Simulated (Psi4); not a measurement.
# wB97X-D/def2-SVP (core potential, sweep point 2) run of OsO4 (osmium tetroxide)

What is the vertical singlet–triplet gap of OsO4 (osmium tetroxide) at wB97X-D/def2-SVP (core potential, sweep point 2)? 

The calculation is run with Psi4 1.11.

## (1) Starting point

The species is OsO4 (5 atoms), meant as a singlet with charge 0. SMILES: `[O]=[Os](=[O])(=[O])=[O]`. The shape is that of a PBE0-D4/def2-TZVP optimisation.

Bond lengths: O1–Os2 1.691 Å, Os2–O3 1.691 Å, Os2–O4 1.691 Å, Os2–O5 1.691 Å. Angles: O1–Os2–O3 109.5°, O1–Os2–O4 109.5°, O1–Os2–O5 109.5°, O3–Os2–O4 109.5°, O3–Os2–O5 109.5°, O4–Os2–O5 109.5°.

## (2) The energy at wB97X-D/def2-SVP (core potential, sweep point 2)

Input file calc.dat:

```
memory 1.6 GB

molecule geom {
  0 1
  O     -0.891820    -0.135090     1.429830
  Os     0.000000     0.000000     0.000000
  O      1.432030    -0.887020     0.143110
  O     -0.909910    -0.603230    -1.290800
  O      0.369690     1.625340    -0.282130
  units angstrom
  symmetry c1
}

set {
  puream true
  scf_type pk
  dft_radial_points 99
  dft_spherical_points 590
}

energy_value = energy('wb97x-d/def2-SVP')
print_variables()
```

Launch:

```
psi4 -n 1 calc.dat calc.out
```

calc.out:

```text
[...]
    !!!  WARNING: ECP capability is in beta. Please check occupations closely.  !!!
[...]
  Running in c1 symmetry.
[...]
  Nuclear repulsion =  233.872237542122008
[...]
  Multiplicity = 1
[...]
  Nalpha       = 24
  Nbeta        = 24
[...]
    Number of basis functions: 88
[...]
   @RKS iter   1:  -389.70423272106308    1.96019e-01   2.22149e-02 DIIS/ADIIS
[...]
   @RKS iter  10:  -391.25777907601929   -1.02554e-07   6.20678e-07 DIIS
[...]
    Orbital Energies [Eh]
    ---------------------
    Doubly Occupied:
       1A    -19.355361     2A    -19.355253     3A    -19.355239
       4A    -19.355228     5A     -3.828957     6A     -2.255360
       7A     -2.255359     8A     -2.255359     9A     -1.125888
      10A     -1.099657    11A     -1.099650    12A     -1.099646
      13A     -0.649215    14A     -0.649214    15A     -0.636327
      16A     -0.636324    17A     -0.636322    18A     -0.538149
      19A     -0.482475    20A     -0.482475    21A     -0.482473
      22A     -0.460100    23A     -0.460097    24A     -0.460093
[...]
  @RKS Final Energy:  -391.25777907601929
   => Energetics <=
    Nuclear Repulsion Energy =            233.8722375421220079
    One-Electron Energy =               -1031.7345321615846387
    Two-Electron Energy =                 436.9354923646658335
    DFT Exchange-Correlation Energy =     -30.3302723761706616
    Empirical Dispersion Energy =          -0.0007044450517663
    VV10 Nonlocal Energy =                  0.0000000000000000
    Total Energy =                       -391.2577790760192897
[...]
 Multipole Moments:
 ------------------------------------------------------------------------------------
     Multipole            Electronic (a.u.)      Nuclear  (a.u.)        Total (a.u.)
 ------------------------------------------------------------------------------------
 L = 1.  Multiply by 2.5417464519 to convert [e a0] to [Debye]
 Dipole X            :          0.0001220           -0.0000945            0.0000275
 Dipole Y            :         -0.0001584            0.0000000           -0.0001584
 Dipole Z            :         -0.0002041            0.0000945           -0.0001096
 Magnitude           :                                                    0.0001946
[...]
```

Wall time 13 s (1 thread of Intel Xeon at 2.70GHz, shared host); peak memory 0.96 GiB.

## (3) The triplet at the same level

Input file calc.dat:

```
memory 1600 mb

molecule mol {
  0 3
  O     -0.891820    -0.135090     1.429830
  Os     0.000000     0.000000     0.000000
  O      1.432030    -0.887020     0.143110
  O     -0.909910    -0.603230    -1.290800
  O      0.369690     1.625340    -0.282130
  units angstrom
  symmetry c1
}

set basis def2-SVP
set reference uks
set puream true
set scf_type pk
set dft_radial_points 99
set dft_spherical_points 590
set maxiter 100

E, wfn = energy("wb97x-d", return_wfn=True)
print_variables()
```

Launch:

```
psi4 calc.dat calc.out -n 1
```

calc.out:

```text
[...]
    !!!  WARNING: ECP capability is in beta. Please check occupations closely.  !!!
[...]
  Running in c1 symmetry.
[...]
  Nuclear repulsion =  233.872237542122008
[...]
  Multiplicity = 3
[...]
  Nalpha       = 25
  Nbeta        = 23
[...]
    Number of basis functions: 88
[...]
   @UKS iter   1:  -389.96818647989352   -6.79347e-02   1.90130e-02 ADIIS/DIIS
[...]
   @UKS iter  28:  -391.12659042175471   -1.62192e-07   9.91504e-07 DIIS
[...]
   @S^2 Observed:                2.020550872E+00
[...]
    Orbital Energies [Eh]
    ---------------------
    Alpha Occupied:
       1A    -19.386344     2A    -19.386252     3A    -19.329296
       4A    -19.329214     5A     -3.783087     6A     -2.221853
       7A     -2.217563     8A     -2.211187     9A     -1.158635
      10A     -1.141045    11A     -1.087010    12A     -1.075247
      13A     -0.678077    14A     -0.642588    15A     -0.639966
      16A     -0.631215    17A     -0.619249    18A     -0.559745
      19A     -0.543092    20A     -0.500195    21A     -0.496676
      22A     -0.468273    23A     -0.464792    24A     -0.456648
      25A     -0.318311
    Alpha Virtual:
[...]
  @UKS Final Energy:  -391.12659042175471
   => Energetics <=
    Nuclear Repulsion Energy =            233.8722375421220079
    One-Electron Energy =               -1032.1519712017843631
    Two-Electron Energy =                 437.5568674919574050
    DFT Exchange-Correlation Energy =     -30.4030198089979322
    Empirical Dispersion Energy =          -0.0007044450517663
    VV10 Nonlocal Energy =                  0.0000000000000000
    Total Energy =                       -391.1265904217547131
[...]
 Multipole Moments:
 ------------------------------------------------------------------------------------
     Multipole            Electronic (a.u.)      Nuclear  (a.u.)        Total (a.u.)
 ------------------------------------------------------------------------------------
 L = 1.  Multiply by 2.5417464519 to convert [e a0] to [Debye]
 Dipole X            :         -0.4475496           -0.0000945           -0.4476441
 Dipole Y            :         -0.1836374            0.0000000           -0.1836374
 Dipole Z            :          0.0339841            0.0000945            0.0340786
 Magnitude           :                                                    0.4850457
[...]
```

Run time: 35 s. Hardware: 1 thread of Intel Xeon at 2.70GHz, shared host; peak memory 0.96 GiB.

## (4) Summary of results

At wB97X-D/def2-SVP (core potential, sweep point 2):

| quantity | value |
| --- | --- |
| singlet: total energy | -391.25778 Eh |
| singlet: dipole moment | 0.00 D |
| singlet: HOMO energy | -12.52 eV |
| singlet: LUMO energy | -2.56 eV |
| singlet: HOMO–LUMO gap | 9.96 eV |
| singlet: dispersion energy | -1.85 kJ/mol |
| triplet: total energy | -391.12659 Eh |
| triplet: dipole moment | 1.23 D |
| triplet: HOMO energy (highest over α and β) | -8.66 eV |
| triplet: LUMO energy (lowest over α and β) | -5.84 eV |
| triplet: dispersion energy | -1.85 kJ/mol |
| triplet: ⟨S²⟩ | 2.021 |
| vertical energy of the triplet above the singlet | 3.570 eV |

What this shows: At this shape the triplet lies 3.57 eV (344 kJ/mol) above the singlet.
